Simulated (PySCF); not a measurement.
**MdOI: structure of the singlet**

Where does singlet MdOI go from a linear start, is the end point a minimum, and what are its modes, charges and moments?

Program: PySCF 2.14.0. Level of theory: B3LYP, basis Md Stuttgart RSC 1997 with ECP60, O def2-SVP, I def2-SVP with ECP28, scalar-relativistic core potentials, no spin–orbit coupling, density fitting. These are calculated values, not measurements.

## 1. Starting geometry

3 atoms, charge 0, spin multiplicity 1.

Bond lengths: Md1–O2 1.960 Å, Md1–I3 3.060 Å. Angles: O2–Md1–I3 180.0°.

Z-matrix (Å, degrees; charge 0 multiplicity 1):
```
Md
O  1 1.9600
I  1 3.0600 2 180.00
```

## 2. Relaxation: linear start, singlet

One driver script runs all steps and calls PySCF; scf.py shows how it sets up the SCF of each step. The optimiser is the driver's own. Before each start the driver seeks the lowest SCF state from one or more starting densities and follows internal instabilities, so scf.py alone need not reach the same state.

The program finds C∞v symmetry in the start, which this walk keeps. The walk stops when the largest gradient is under 0.0003 Eh/bohr and the energy has settled too.

scf.py reads:

```python
from pyscf import gto, scf, dft
mol = gto.M(atom='''
Md     0.000000     0.000000    -0.890223
O      0.000000     0.000000    -2.850223
I      0.000000     0.000000     2.169777''',
    basis={'Md': 'Stuttgart RSC 1997', 'O': 'def2-SVP', 'I': 'def2-SVP'},
    ecp={'Md': 'Stuttgart RSC 1997', 'I': 'def2-SVP'},
    charge=0, spin=0)
mf = dft.RKS(mol, xc='B3LYP')
mf.grids.atom_grid = (50, 194)
aux = {'Md': 'AutoAux', 'O': 'def2-universal-JKFIT', 'I': 'def2-universal-JKFIT'}  # AutoAux: made from the orbital basis
mf = mf.density_fit(auxbasis=aux)
mf.kernel()
```

Energy and gradient, step by step:

```
step   energy (Eh)  change (kJ/mol)  largest symmetric gradient (Eh/bohr)
   0  -1264.243224             0.00                               0.06846
   1  -1264.255876           -33.22                               0.01508
   2  -1264.256879           -35.85                               0.01546
   3  -1264.257172           -36.62                               0.00269
   4  -1264.257186           -36.66                               0.00013
   5  -1264.257186           -36.66                               0.00001
```

The walk took 46 s on 4 threads, shared host.

Positions (Å) and forces (eV/Å) along the way:

```
step 0
Md   0.000   0.000  -0.890   0.000   0.000  -2.696
O    0.000   0.000  -2.850   0.000   0.000   3.521
I    0.000   0.000   2.170   0.000   0.000  -0.825
step 1
Md   0.000   0.000  -0.913   0.000   0.000  -0.243
O    0.000   0.000  -2.743   0.000   0.000   0.776
I    0.000   0.000   2.086   0.000   0.000  -0.532
step 3
Md   0.000   0.000  -0.894   0.000   0.000   0.139
O    0.000   0.000  -2.698   0.000   0.000  -0.085
I    0.000   0.000   2.021   0.000   0.000  -0.053
step 5
Md   0.000   0.000  -0.890   0.000   0.000   0.000
O    0.000   0.000  -2.697   0.000   0.000   0.000
I    0.000   0.000   2.016   0.000   0.000   0.000
```

After 5 steps and 36.7 kJ/mol it ends at C∞v: Md–I 2.906 Å, Md–O 1.807 Å; I–Md–O 180.0°.

## 3. Is it a minimum? Harmonic modes

The point is checked on the finer grid, and tightened if its gradient asks for it. The Hessian and the dipole derivatives come from central differences of analytic gradients, with steps of 0.01 bohr.

Changes to scf.py since step 2:

```diff
@@ -3,3 +3,3 @@
-Md     0.000000     0.000000    -0.890223
-O      0.000000     0.000000    -2.850223
-I      0.000000     0.000000     2.169777''',
+Md     0.000000    -0.000000    -0.848200
+O      0.000000    -0.000000    -2.653863
+I      0.000000     0.000000     2.058609''',
@@ -10 +10 @@
-mf.grids.atom_grid = (50, 194)
+mf.grids.atom_grid = (75, 302)
```

This SCF starts from the last density.

SCF at the final geometry:

```text
init E= -1264.25718945624
  HOMO = -0.240911286402064  LUMO = -0.125978712485129  gap/eV = 3.12747
cycle= 1 E= -1264.25718944492  delta_E= 1.13e-08  |g|= 0.000445  |ddm|= 0.000257
  HOMO = -0.24103880355164  LUMO = -0.126057239266803  gap/eV = 3.12881
cycle= 2 E= -1264.25718904752  delta_E= 3.97e-07  |g|= 0.00257  |ddm|= 0.00139
  HOMO = -0.240933178223784  LUMO = -0.125996199102101  gap/eV = 3.12759
cycle= 3 E= -1264.25718945344  delta_E= -4.06e-07  |g|= 0.00013  |ddm|= 0.00118
  HOMO = -0.240933578711183  LUMO = -0.125993515072839  gap/eV = 3.12768
cycle= 4 E= -1264.25718945669  delta_E= -3.25e-09  |g|= 1.8e-05  |ddm|= 8.94e-05
  HOMO = -0.240931999271361  LUMO = -0.125992468931482  gap/eV = 3.12766
cycle= 5 E= -1264.25718945674  delta_E= -4.71e-11  |g|= 4.84e-07  |ddm|= 1.48e-05
  HOMO = -0.240932151750825  LUMO = -0.125992567642015  gap/eV = 3.12767
Extra cycle  E= -1264.25718945673  delta_E= 4.09e-12  |g|= 2.71e-06  |ddm|= 1.36e-06
converged SCF energy = -1264.25718945673
```

The whole step took 90 s.

Geometry: C∞v; Md–I 2.907 Å, Md–O 1.806 Å; I–Md–O 180.0°.

Harmonic modes (main isotopes):

```json
{"symmetry": "π", "ω (cm⁻¹)": "60", "IR (km/mol)": "65.0", "type": "bend"}
{"symmetry": "σ+", "ω (cm⁻¹)": "143", "IR (km/mol)": "9.3", "type": "stretch"}
{"symmetry": "σ+", "ω (cm⁻¹)": "778", "IR (km/mol)": "128", "type": "stretch"}
```

Every mode is real; the point is a minimum.

Constants and moments:

| Quantity | Value |
| --- | --- |
| Dipole moment | 0.77 D |
| Highest occupied level | -6.56 eV |
| Lowest empty level | -3.43 eV |
| Rotational constants | 0.02016 cm⁻¹ |
| Zero-point energy | 6.2 kJ/mol |
| Principal polarisabilities | 38.2, 38.2, 115.1 bohr³ |
| Principal traceless quadrupole moments about the centre of mass | -24.34, 12.17, 12.17 D Å |
| Entropy at 298.15 K and 1 bar | 318.6 J/(mol K) |
| Heat capacity Cp at 298.15 K | 56.5 J/(mol K) |
| Enthalpy at 298.15 K above 0 K | 14.89 kJ/mol |
| Rotational symmetry number | 1 |

Charges (e) and bond orders:

| atom | Mulliken | Löwdin | polar tensor | Mayer order to Md1 |
| --- | --- | --- | --- | --- |
| Md1 | 0.90 | 0.33 | 1.50 | – |
| O2 | -0.43 | -0.13 | -0.89 | 2.11 |
| I3 | -0.47 | -0.19 | -0.61 | 0.83 |

Mulliken populations on Md1 (outside its core potential): s 4.20, p 12.08, d 10.94, f 12.88.

## 4. Would spin polarisation lower it?

At the lowest minimum the closed shell is tested against spin polarisation, on the (50, 194) grid. It is unstable: an open-shell solution lies lower. That solution was not followed to a minimum here.

## 5. What came out

| quantity | value |
| --- | --- |
| minimum | singlet, C∞v (closed shell, unstable towards spin polarisation) |
| geometry | Md–I 2.907 Å, Md–O 1.806 Å; I–Md–O 180.0° |
| wavenumbers (cm⁻¹) | 60 (π), 143 (σ+), 778 (σ+) |
| dipole moment | 0.77 D |
| highest occupied, lowest empty level | -6.56, -3.43 eV |
| polar-tensor charge of Md1 | +1.50 e |
| zero-point energy | 6.2 kJ/mol |

In words: The molecule stays C∞v, as typed, and the end point is a minimum. In the infrared the band at 778 cm⁻¹ (σ+, stretch) leads. Other starts or spin states, not run here, may lie lower. Modes under about 90 cm⁻¹ are uncertain by tens of cm⁻¹. The closed shell proved unstable towards spin polarisation, so a lower open-shell solution exists. Spin–orbit coupling, left out here, can matter for elements this heavy.

The search up to here took 2.8 min.
